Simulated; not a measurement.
**Ge3Sb2: a trial structure relaxed**

Aim: relax Ge3Sb2 from this start, anti-tetradymite type (R-3m, No. 166), and see where it ends.

Method: DFT PBE, scalar-relativistic, plane waves, PAW.

## (1) The system as given

It takes space group R-3m (No. 166, trigonal). The conventional cell has a = 3.804 Å, b = 3.804 Å, c = 26.452 Å, α = 90.00°, β = 90.00°, γ = 120.00°. Ge (site symmetry -3m) has 6 Sb at 2.82 Å as nearest neighbours. Around Ge (site symmetry 3m) lie 3 Sb at 2.67 Å. Around Sb (site symmetry 3m) lie 6 Ge at 2.67 to 2.82 Å.

As a file:

```
CELL_PARAMETERS angstrom
1.90210 1.09818 8.81720
-1.90210 1.09818 8.81720
0.00000 -2.19636 8.81720
ATOMIC_POSITIONS crystal
Ge 0.00000 0.00000 0.00000
Ge 0.20950 0.20950 0.20950
Ge 0.79050 0.79050 0.79050
Sb 0.40000 0.40000 0.40000
Sb 0.60000 0.60000 0.60000
```

## (2) A first look at the start

Contents of input.yaml:

```yaml
crystal:
  lattice:
    - [1.9021007674, 1.09817839, 8.817201908]
    - [-1.9021007674, 1.09817839, 8.817201908]
    - [0.0, -2.1963567801, 8.817201908]
  atoms:
    - { symbol: Ge, position: [0.0, 0.0, 0.0] }
    - { symbol: Ge, position: [0.2095, 0.2095, 0.2095] }
    - { symbol: Ge, position: [0.7905, 0.7905, 0.7905] }
    - { symbol: Sb, position: [0.4, 0.4, 0.4] }
    - { symbol: Sb, position: [0.6, 0.6, 0.6] }
basis:
  ecutwfc: 420
kpoints:
  mp_grid: { grid: [6, 6, 6] }
hamiltonian:
  xc: pbe
scf:
  occupations: { method: gaussian, width: 0.1 }
  lower_state_search: "off"
output:
  forces: true
  stress: true
  eigenvalues: true
```

Launch:

```sh
> dft run input.yaml --threads 1 --pin off --max-ram 2560MiB --backend cpu --events-out ev --progress --plain --runs-dir out
```

What it wrote, shortened:

```text
[...]
SCF converged after 9 iterations
Free energy (F): -25852.391558 eV
[...]
E sigma→0 (E₀):  -25852.387447 eV
Entropy (-TS):   -0.008223 eV (-1.645 meV/atom)
Fermi energy:    11.210633 eV
[...]
--- Forces (eV/Å), atoms counted from 1 ---
  atom   1  Ge     0.00000000     0.00000000     0.00000000
  atom   2  Ge    -0.00000000     0.00000000    -1.22173378
  atom   3  Ge     0.00000000    -0.00000000     1.22173378
  atom   4  Sb     0.00000000     0.00000000    -0.07792008
  atom   5  Sb     0.00000000    -0.00000000     0.07792008
[...]
--- Stress (GPa, compression-positive) ---
       11.887480       0.000000       0.000000
        0.000000      11.887480       0.000000
        0.000000       0.000000       5.927465
  P = ⅓ Tr σ = 9.9008 GPa (99.008 kbar)
--- Band table (eV; the first three rows and the last of 32) ---
[...]
```

Run time: 11 s. Hardware: 1 thread of Arm Neoverse V1, shared host; peak memory 0.42 GiB.

Read-out: pressure 9.9 GPa, largest force 1.22 eV/Å, gap on this mesh none (metal). Stress or forces are large, so a loose relaxation on a coarse mesh comes first.

## (3) Coarse relaxation

input.yaml: that of step 2 with these lines changed.

```diff
@@ -24 +24,6 @@
   eigenvalues: true
+relax:
+  adjacent_minimum: "off"
+  f_tol: 0.04
+  max_steps: 70
+  cell: { stress_tol: 0.4 }
```

Launch:

```sh
> dft run input.yaml --threads 1 --pin off --max-ram 2560MiB --backend cpu --events-out ev --progress --plain --runs-dir out
```

What it wrote:

```text
Warning: RAYON_NUM_THREADS=1 ignored (pool sized by the plan → 1); use --threads N
basis.fft_grid_basis auto: the FFT boxes are laid along the combinations [[1, 0, -1], [0, 1, -1], [0, 0, 1]] of the cell's own vectors, 3.804, 3.804 and 9.087 Å long. The dense box has 27×27×64 points. Along the cell's own vectors, as sized, it would have 64×64×64, 5.62 times as many. Of the 12 symmetry operations that the crystal satisfies within crystal.symmetry.tolerance (time reversal apart; of a slab, those that keep its plane) the dense box along the cell's own vectors carries 12, and the one as laid loses 8 of those. basis.fft_grid_basis: typed keeps the cell's own vectors: state it where this run's energies or levels are differenced outside the engine with another run's, or held beside a run that keeps those vectors.
Engine: dft, aarch64-unknown-linux-gnu
Pseudopotentials: kind: paw
Pseudopotential: Ge, paw, valence charge 14, recommended cutoff 420 eV (normal), Ge.paw
Pseudopotential: Sb, paw, valence charge 15, recommended cutoff 420 eV (normal), Sb.paw
Functional definition: PBE
  parameter kappa = 0.804
  parameter beta = 0.06672455060314922
  exchange = pbe_x(kappa = kappa, mu = beta*pi^2/3)
  correlation = pbe_c(beta = beta)
Crystal: 5 atoms, lattice volume = 110.507 Å³
Basis set: ecut = 420 eV, 2159 PW (Γ), FFT grids on a1−a3, a2−a3, a3, exchange–correlation on 54×54×128 points (8 copies of the dense FFT grid, shifted against one another)
Bands: 44, of which v1, the nominal top of the filled ones, is band 36 counted from 1 (35 counted from 0)
Symmetry: 12 space group operations
Space group: R-3m (ITA 166), of the structure as read, at distance tolerance 4.8e-5 Å
k-points: 32 of 216
Non-local potential: Ge, projectors of the file, l = 0: 2, l = 1: 2, l = 2: 3, l = 3: 1
Non-local potential: Sb, projectors of the file, l = 0: 2, l = 1: 2, l = 2: 2, l = 3: 2
PAW form: soft (Blöchl's): semilocal exchange-correlation on the pseudo side does not see the compensation charge
PAW one-centre angular grid: Ge, 590 points (default); XC on 64 Gauss nodes
PAW one-centre angular grid: Sb, 590 points (default); XC on 64 Gauss nodes
Initial density: superposition of atomic densities (neutral atoms: chi_scale 0, normalization atom), corrected by the library's trained network
Initial wavefunctions: pseudopotential atomic-orbital guess
Functional: x = pbe(κ = 0.804, μ = 0.2195149727645171), c = pbe(β = 0.06672455060314922)
SCF iter   1: F=—  HF=-25852.395068 eV  |F-HF|=—  |Δ(HF+E_count)|=         —  Δρ=1.74e-3  dr2=9.16e-3  ethr=1.77e-3  ⟨swp⟩=6.4  Hψ=5444  notcnv=0  defer=8
preconditioner: auto → Kerker (q_TF=auto, 2.540 Å⁻¹)  [metal: Δε(μ)=0.026 eV  Ē_g=23.461 eV  σ=0.100 eV  W_gap=0.15  n_scr=36 (ndim 8)  ℏωp=30.0 eV  f_vac=0.002  D(μ)=1.64/eV (n_scr^D=4)]
SCF iter   2: F=—  HF=-25852.392061 eV  |F-HF|=—  |Δ(HF+E_count)|=   3.01e-3  Δρ=1.08e-3  dr2=4.01e-3  ethr=1.27e-5  ⟨swp⟩=2.0  Hψ=2461  notcnv=0  defer=8
SCF iter   3: F=—  HF=-25852.391796 eV  |F-HF|=—  |Δ(HF+E_count)|=   2.65e-4  Δρ=5.69e-4  dr2=4.89e-4  ethr=5.57e-6  ⟨swp⟩=2.0  Hψ=2136  notcnv=0  defer=8
SCF iter   4: F=—  HF=-25852.391572 eV  |F-HF|=—  |Δ(HF+E_count)|=   2.23e-4  Δρ=2.65e-4  dr2=6.94e-5  ethr=6.80e-7  ⟨swp⟩=2.0  Hψ=2101  notcnv=0  defer=8
SCF iter   5: F=—  HF=-25852.391560 eV  |F-HF|=—  |Δ(HF+E_count)|=   1.28e-5  Δρ=1.39e-4  dr2=2.00e-5  ethr=9.63e-8  ⟨swp⟩=2.0  Hψ=2375  notcnv=0  defer=8
SCF iter   6: F=—  HF=-25852.391559 eV  |F-HF|=—  |Δ(HF+E_count)|=   4.97e-7  Δρ=4.92e-5  dr2=3.09e-6  ethr=2.77e-8  ⟨swp⟩=2.0  Hψ=2473  notcnv=0  defer=8
SCF iter   7: F=—  HF=-25852.391558 eV  |F-HF|=—  |Δ(HF+E_count)|=   7.23e-7  Δρ=2.50e-5  dr2=7.21e-7  ethr=4.29e-9  ⟨swp⟩=2.0  Hψ=2149  notcnv=0  defer=8
SCF iter   8: F=—  HF=-25852.391558 eV  |F-HF|=—  |Δ(HF+E_count)|=   1.42e-7  Δρ=1.06e-5  dr2=1.12e-7  ethr=1.00e-9  ⟨swp⟩=2.1  Hψ=2427  notcnv=0  defer=8
SCF iter   9: F=-25852.391558 eV  HF=-25852.391558 eV  |F-HF|=4.21e-9  |Δ(HF+E_count)|=   6.12e-8  Δρ=2.50e-6  dr2=1.30e-8  ethr=1.39e-10  ⟨swp⟩=8.9  Hψ=5812  notcnv=0
SCF 1 converged in 9 iterations: F = -25852.391558 eV  dr2 = 1.30e-8
relax step   1: F+E_penalty+E_count = -25852.39155823 eV  Δ(F+E_penalty+E_count) = +0.000e0 eV  max|allowed force component| = 1.222e0 eV/Å  Δτ_max = 0.0000 Å  P = +9.901 GPa  Ω = 110.507 Å³  (9 SCF iters, dr2 threshold 1.00e-7 eV, accepted)
Crystal: 5 atoms, lattice volume = 122.812 Å³
Basis set: ecut = 420 eV, 2429 PW (Γ), FFT grids on a1−a3, a2−a3, a3, exchange–correlation on 54×54×128 points (8 copies of the dense FFT grid, shifted against one another)
Initial density: handed on by an earlier stage of this run
Initial wavefunctions: those handed on with the density
iter 1 solved again at ethr=5.16e-5 eV; its pass at ethr=3.10e-3 eV (dr2=3.72e-2 eV) is discarded
SCF iter   1: F=—  HF=-25852.979465 eV  |F-HF|=—  |Δ(HF+E_count)|=         —  Δρ=5.84e-3  dr2=3.72e-2  ethr=5.16e-5  ⟨swp⟩=1.2  Hψ=8088  notcnv=0
preconditioner: auto → Kerker (q_TF=auto, 2.496 Å⁻¹)  [metal: Δε(μ)=0.011 eV  Ē_g=8.342 eV  σ=0.100 eV  W_gap=0.06  n_scr=36 (ndim 8)  ℏωp=15.7 eV  f_vac=0.003  D(μ)=2.16/eV (n_scr^D=4)]
SCF iter   2: F=—  HF=-25852.980461 eV  |F-HF|=—  |Δ(HF+E_count)|=   9.97e-4  Δρ=3.64e-3  dr2=1.71e-2  ethr=5.16e-5  ⟨swp⟩=1.0  Hψ=1408  notcnv=0
SCF iter   3: F=—  HF=-25852.981539 eV  |F-HF|=—  |Δ(HF+E_count)|=   1.08e-3  Δρ=7.67e-4  dr2=9.33e-4  ethr=2.37e-5  ⟨swp⟩=2.2  Hψ=1759  notcnv=0
SCF iter   4: F=—  HF=-25852.981491 eV  |F-HF|=—  |Δ(HF+E_count)|=   4.80e-5  Δρ=3.87e-4  dr2=2.50e-4  ethr=1.30e-6  ⟨swp⟩=2.0  Hψ=2223  notcnv=0
SCF iter   5: F=—  HF=-25852.981529 eV  |F-HF|=—  |Δ(HF+E_count)|=   3.80e-5  Δρ=1.55e-4  dr2=4.83e-5  ethr=3.47e-7  ⟨swp⟩=2.0  Hψ=2224  notcnv=0
SCF iter   6: F=—  HF=-25852.981549 eV  |F-HF|=—  |Δ(HF+E_count)|=   2.01e-5  Δρ=4.35e-5  dr2=2.79e-6  ethr=6.71e-8  ⟨swp⟩=3.0  Hψ=2612  notcnv=0
SCF iter   7: F=-25852.981551 eV  HF=-25852.981551 eV  |F-HF|=1.30e-7  |Δ(HF+E_count)|=   1.84e-6  Δρ=1.49e-5  dr2=4.29e-7  ethr=6.94e-10  ⟨swp⟩=7.1  Hψ=6044  notcnv=0
SCF 2 converged in 7 iterations: F = -25852.981551 eV  dr2 = 4.29e-7
relax step   2: F+E_penalty+E_count = -25852.98155102 eV  Δ(F+E_penalty+E_count) = -5.900e-1 eV  max|allowed force component| = 1.728e-1 eV/Å  Δτ_max = 0.1404 Å  P = -0.248 GPa  Ω = 122.812 Å³  energy of the carried Pulay correction = -2.731e-3 eV  (7 SCF iters, dr2 threshold 5.00e-7 eV, accepted)
Crystal: 5 atoms, lattice volume = 120.066 Å³
Basis set: ecut = 420 eV, 2345 PW (Γ), FFT grids on a1−a3, a2−a3, a3, exchange–correlation on 54×54×128 points (8 copies of the dense FFT grid, shifted against one another)
iter 1 solved again at ethr=5.59e-5 eV; its pass at ethr=3.10e-3 eV (dr2=4.02e-2 eV) is discarded
SCF iter   1: F=—  HF=-25853.086535 eV  |F-HF|=—  |Δ(HF+E_count)|=         —  Δρ=3.59e-3  dr2=4.08e-2  ethr=5.59e-5  ⟨swp⟩=2.0  Hψ=7008  notcnv=0
preconditioner: auto → Kerker (q_TF=auto, 2.505 Å⁻¹)  [metal: Δε(μ)=0.040 eV  Ē_g=8.461 eV  σ=0.100 eV  W_gap=0.22  n_scr=36 (ndim 8)  ℏωp=15.9 eV  f_vac=0.000  D(μ)=2.62/eV (n_scr^D=16)]
SCF iter   2: F=—  HF=-25853.084090 eV  |F-HF|=—  |Δ(HF+E_count)|=   2.44e-3  Δρ=2.16e-3  dr2=1.69e-2  ethr=5.59e-5  ⟨swp⟩=1.0  Hψ=1408  notcnv=0
SCF iter   3: F=—  HF=-25853.082447 eV  |F-HF|=—  |Δ(HF+E_count)|=   1.64e-3  Δρ=4.37e-4  dr2=3.10e-4  ethr=2.34e-5  ⟨swp⟩=1.7  Hψ=1464  notcnv=0
SCF iter   4: F=—  HF=-25853.082373 eV  |F-HF|=—  |Δ(HF+E_count)|=   7.46e-5  Δρ=2.43e-4  dr2=8.30e-5  ethr=4.30e-7  ⟨swp⟩=2.0  Hψ=2219  notcnv=0
SCF iter   5: F=—  HF=-25853.082375 eV  |F-HF|=—  |Δ(HF+E_count)|=   2.23e-6  Δρ=7.08e-5  dr2=1.88e-5  ethr=1.15e-7  ⟨swp⟩=2.1  Hψ=2076  notcnv=0
SCF iter   6: F=—  HF=-25853.082374 eV  |F-HF|=—  |Δ(HF+E_count)|=   3.71e-7  Δρ=2.52e-5  dr2=1.85e-6  ethr=2.61e-8  ⟨swp⟩=2.1  Hψ=1641  notcnv=0
SCF iter   7: F=-25853.082374 eV  HF=-25853.082375 eV  |F-HF|=2.56e-7  |Δ(HF+E_count)|=   3.53e-7  Δρ=1.35e-5  dr2=2.75e-7  ethr=6.94e-10  ⟨swp⟩=6.9  Hψ=5884  notcnv=0
SCF 3 converged in 7 iterations: F = -25853.082374 eV  dr2 = 2.75e-7
relax step   3: F+E_penalty+E_count = -25853.08237447 eV  Δ(F+E_penalty+E_count) = -1.008e-1 eV  max|allowed force component| = 1.485e-1 eV/Å  Δτ_max = 0.0842 Å  P = +0.362 GPa  Ω = 120.066 Å³  energy of the carried Pulay correction = -2.147e-3 eV  (7 SCF iters, dr2 threshold 5.00e-7 eV, accepted)
[... 11 lines left out ...]
relax step   4: F+E_penalty+E_count = -25853.10533483 eV  Δ(F+E_penalty+E_count) = -2.296e-2 eV  max|allowed force component| = 1.421e-1 eV/Å  Δτ_max = 0.0364 Å  P = +0.423 GPa  Ω = 119.164 Å³  energy of the carried Pulay correction = -1.951e-3 eV  (6 SCF iters, dr2 threshold 5.00e-7 eV, accepted)
[... 11 lines left out ...]
relax step   5: F+E_penalty+E_count = -25853.11515421 eV  Δ(F+E_penalty+E_count) = -9.819e-3 eV  max|allowed force component| = 5.118e-2 eV/Å  Δτ_max = 0.0377 Å  P = -0.165 GPa  Ω = 119.775 Å³  energy of the carried Pulay correction = -2.084e-3 eV  (6 SCF iters, dr2 threshold 5.00e-7 eV, accepted)
[... 10 lines left out ...]
relax step   6: F+E_penalty+E_count = -25853.11619825 eV  Δ(F+E_penalty+E_count) = -1.044e-3 eV  max|allowed force component| = 2.633e-2 eV/Å  Δτ_max = 0.0257 Å  P = +0.066 GPa  Ω = 119.102 Å³  energy of the carried Pulay correction = -1.938e-3 eV  (6 SCF iters, dr2 threshold 1.64e-7 eV, accepted)
Basis set: ecut = 420 eV, 2307 PW (Γ), FFT grids on a1−a3, a2−a3, a3, exchange–correlation on 60×60×120 points (8 copies of the dense FFT grid, shifted against one another)
Initial wavefunctions: pseudopotential atomic-orbital guess (no wavefunctions were taken with the density)
iter 1 solved again at ethr=6.48e-7 eV; its pass at ethr=3.10e-3 eV (dr2=4.67e-4 eV) is discarded
SCF iter   1: F=—  HF=-25853.072669 eV  |F-HF|=—  |Δ(HF+E_count)|=         —  Δρ=2.31e-3  dr2=1.80e-4  ethr=6.48e-7  ⟨swp⟩=2.7  Hψ=8212  notcnv=0
preconditioner: auto → Kerker (q_TF=auto, 2.509 Å⁻¹)  [metal: Δε(μ)=0.037 eV  Ē_g=23.190 eV  σ=0.100 eV  W_gap=0.21  n_scr=30 (ndim 8)  ℏωp=28.9 eV  f_vac=0.000  D(μ)=2.08/eV (n_scr^D=4)]
SCF iter   2: F=—  HF=-25853.108729 eV  |F-HF|=—  |Δ(HF+E_count)|=   3.61e-2  Δρ=1.17e-3  dr2=3.75e-5  ethr=2.50e-7  ⟨swp⟩=2.0  Hψ=1762  notcnv=0
SCF iter   3: F=—  HF=-25853.120396 eV  |F-HF|=—  |Δ(HF+E_count)|=   1.17e-2  Δρ=1.74e-4  dr2=2.29e-6  ethr=5.21e-8  ⟨swp⟩=2.0  Hψ=1758  notcnv=0
SCF iter   4: F=—  HF=-25853.120648 eV  |F-HF|=—  |Δ(HF+E_count)|=   2.51e-4  Δρ=2.55e-5  dr2=7.12e-7  ethr=3.18e-9  ⟨swp⟩=2.0  Hψ=2139  notcnv=0
SCF iter   5: F=—  HF=-25853.120650 eV  |F-HF|=—  |Δ(HF+E_count)|=   2.22e-6  Δρ=1.09e-5  dr2=2.73e-7  ethr=9.88e-10  ⟨swp⟩=2.0  Hψ=1888  notcnv=0
SCF iter   6: F=—  HF=-25853.120650 eV  |F-HF|=—  |Δ(HF+E_count)|=   1.07e-7  Δρ=5.01e-6  dr2=6.39e-8  ethr=3.79e-10  ⟨swp⟩=2.5  Hψ=2029  notcnv=0
SCF iter   7: F=-25853.120650 eV  HF=-25853.120650 eV  |F-HF|=4.77e-10  |Δ(HF+E_count)|=   1.30e-8  Δρ=8.61e-7  dr2=1.53e-9  ethr=4.44e-12  ⟨swp⟩=3.3  Hψ=5317  notcnv=0
SCF 7 converged in 7 iterations: F = -25853.120650 eV  dr2 = 1.53e-9
relax step   7: F+E_penalty+E_count = -25853.12065008 eV  Δ(F+E_penalty+E_count) = -4.452e-3 eV  max|allowed force component| = 2.635e-2 eV/Å  Δτ_max = 0.0000 Å  P = +0.145 GPa  Ω = 119.102 Å³  stress off target by 1.99e-1 GPa  SCF on the basis re-selected at this cell (its energy is not comparable with the rows above)  (7 SCF iters)
basis re-selected at this cell: Δ(F+E_penalty+E_count) = -4.452e-3 eV, ΔP = +0.079 GPa vs the last step (what re-selecting the basis moved, of the pressure what is left beyond the Pulay correction that the steps carried, after the strain that the cell walked since its last selection, with what the two solves' SCF thresholds leave and, on support functions, any second-order correction that the steps lacked; it is no measure of the basis error at this ecutwfc). The dense FFT grid was sized anew with the basis: this SCF ran on 30×30×60 points, the steps before it on 27×27×64, so part of this shift can come from that change (see relax.cell in the input reference). This SCF's stress stands 1.99e-1 GPa from its target on what of the cell is left free (relax.cell.stress_tol is 4.00e-1 GPa) and its largest allowed force component is 2.64e-2 eV/Å (relax.f_tol is 4.00e-2 eV/Å): within both
SCF converged after 7 iterations
Free energy (F): -25853.120650 eV
Harris-Foulkes:  -25853.120650 eV  (|F-HF|=4.77e-10)
Internal energy: -25853.110266 eV  (E = F + TS)
E sigma→0 (E₀):  -25853.115458 eV
Entropy (-TS):   -0.010384 eV (-2.077 meV/atom)
Fermi energy:    9.967081 eV
--- Per-component energies (eV) ---
  E_band       = -708.590465
  E_kinetic    = 744.052071
  E_local      = -9882.848100  (includes V_loc(G=0)·N_el)
  E_nonlocal   = 1972.332934
  E_hartree    = 4378.231137
  E_xc         = -502.814361
  E_vxc        = -385.096368  (∫ρ·V_xc dr)
  E_paw        = -15202.684576  (= ΣΔE_a)
  E_vpaw       = -1913.494710  (= ΣTr[D̂ρ^β])
  E_aug_tail   = 0.000830  (compensation charges beyond the density's cutoff)
  E_ewald      = -7359.380202
  E_smearing   = -0.010384  (= −TS)
  E_closure    = -0.000000  (closes the sum)
  Σ components = -25853.120650   (vs F -25853.120650, Δ=0.00e0)
--- Forces (eV/Å), atoms counted from 1 ---
  atom   1  Ge    -0.00000000     0.00000000    -0.00000000
  atom   2  Ge    -0.00000000    -0.00000000     0.01094662
  atom   3  Ge     0.00000000     0.00000000    -0.01094662
  atom   4  Sb     0.00000000     0.00000000    -0.02635441
  atom   5  Sb     0.00000000    -0.00000000     0.02635441
  max |Σ_I F_I| component: 3.47e-18 eV/Å
--- Stress (GPa, compression-positive) ---
        0.199185       0.000000      -0.000000
        0.000000       0.199185       0.000000
       -0.000000       0.000000       0.036238
  P = ⅓ Tr σ = 0.1449 GPa (1.449 kbar)
--- Band table (eV; the first three rows and the last of 32) ---
  k-point 0: bands = ["-18.9003", "-18.9003", "-18.8995", "-18.8995", "-18.8906", "-18.8886", "-18.8874", "-18.8874", "-18.8848", "-18.8848", "-14.6481", "-14.6481", "-14.6404", "-14.6391", "-14.6391", "-14.6150", "-14.6150", "-14.5723", "-14.5723", "-14.5708", "-14.5258", "-14.5213", "-14.5213", "-14.5002", "-14.5002", "-2.5184", "-0.7303", "-0.0665", "5.1815", "5.3666", "9.3639", "9.3639", "9.4630", "9.4630", "10.4609", "10.9196", "11.0640", "11.0640", "11.2495", "11.2495", "11.7917", "12.2950", "14.9957", "15.1107"]
  k-point 1: bands = ["-18.9005", "-18.9003", "-18.8995", "-18.8986", "-18.8897", "-18.8883", "-18.8866", "-18.8860", "-18.8850", "-18.8838", "-14.6494", "-14.6476", "-14.6400", "-14.6392", "-14.6386", "-14.6142", "-14.6096", "-14.5730", "-14.5683", "-14.5673", "-14.5277", "-14.5242", "-14.5217", "-14.5080", "-14.5005", "-2.1973", "-0.5172", "0.2973", "4.3946", "5.3407", "7.7601", "8.0726", "8.3270", "8.6056", "9.2710", "9.9360", "10.5957", "11.8690", "12.9841", "13.2602", "13.4446", "13.9593", "14.2197", "14.3117"]
  k-point 2: bands = ["-18.9025", "-18.9007", "-18.8985", "-18.8974", "-18.8904", "-18.8870", "-18.8856", "-18.8826", "-18.8826", "-18.8811", "-14.6521", "-14.6473", "-14.6402", "-14.6384", "-14.6374", "-14.6121", "-14.5943", "-14.5749", "-14.5579", "-14.5575", "-14.5371", "-14.5325", "-14.5267", "-14.5207", "-14.5012", "-1.2455", "0.0748", "1.3005", "2.4184", "4.3998", "5.5950", "7.6376", "7.7371", "7.9507", "8.0865", "8.7946", "10.8712", "11.3285", "12.3956", "12.8907", "13.4134", "13.6189", "15.7267", "16.0479"]
  k-point 31: bands = ["-18.9004", "-18.9004", "-18.8994", "-18.8994", "-18.8900", "-18.8892", "-18.8875", "-18.8875", "-18.8847", "-18.8847", "-14.6479", "-14.6479", "-14.6404", "-14.6391", "-14.6391", "-14.6152", "-14.6152", "-14.5723", "-14.5723", "-14.5708", "-14.5258", "-14.5213", "-14.5213", "-14.5001", "-14.5001", "-2.0114", "-1.9821", "2.1057", "2.1773", "7.6410", "9.3771", "9.3771", "9.6258", "9.6741", "9.6741", "10.1114", "10.1114", "11.0118", "11.3165", "13.0549", "13.0549", "13.4137", "13.4137", "13.5922"]
--- Relaxed structure (6 steps of the walk, 6 accepted, 1 SCFs on fresh bases) ---
  F+E_penalty+E_count = -25853.12065008 eV   max|allowed force component| = 2.635e-2 eV/Å   (the final SCF, on the basis selected at the relaxed cell)
  cell:  # Å, volume = 119.1022 Å³
    - [2.0478068614456153, 1.1823018426884926, 8.198819633702577]
    - [-2.0478068614456153, 1.1823018426884926, 8.198819633702577]
    - [-3.4775843276942516e-33, -2.3646036854234764, 8.198819633695873]
  atoms:
    - { symbol: Ge, position: [-9.18134381614293e-20, -9.181343816142915e-20, -9.181343815650155e-20] }
    - { symbol: Ge, position: [0.19776224630245104, 0.19776224630245104, 0.19776224630245107] }
    - { symbol: Ge, position: [0.8022377536975488, 0.8022377536975488, 0.802237753697549] }
    - { symbol: Sb, position: [0.4034276212483955, 0.4034276212483955, 0.40342762124839554] }
    - { symbol: Sb, position: [0.5965723787516044, 0.5965723787516044, 0.5965723787516046] }
```

It took 79 s on 1 thread of Arm Neoverse V1, shared host; peak memory 0.45 GiB.

The steps of the relaxation:

```
step  E - E(step 1) (eV/cell)  largest force component (eV/Å)  pressure (GPa)  volume (Å³)
   1                   0.0000                          1.2217            9.90       110.51
   2                  -0.5900                          0.1728           -0.25       122.81
   3                  -0.6908                          0.1485            0.36       120.07
   4                  -0.7138                          0.1421            0.42       119.16
   5                  -0.7236                          0.0512           -0.17       119.78
   6                  -0.7246                          0.0263            0.07       119.10
   7                  -0.7291                          0.0264            0.14       119.10
```

Step 1 is the start. Step 7 repeats the geometry before it on a plane-wave basis chosen anew for that cell, so its energy need not be comparable with the rows above.

Lengths and angles in the start's conventional setting:

|  | before | after | change |
| --- | --- | --- | --- |
| a (Å) | 3.804 | 4.096 | +7.7 % |
| b (Å) | 3.804 | 4.096 | +7.7 % |
| c (Å) | 26.452 | 24.596 | -7.0 % |
| volume (Å³/atom) | 22.10 | 23.82 | +7.8 % |
| shortest distance (Å) | 2.667 | 2.816 | +5.6 % |
| space group (0.01 Å) | R-3m | R-3m | same |

The run keeps the 12 symmetry operations of the start, so it could not have lowered the symmetry.

(Part 1 of 2 ends here.)
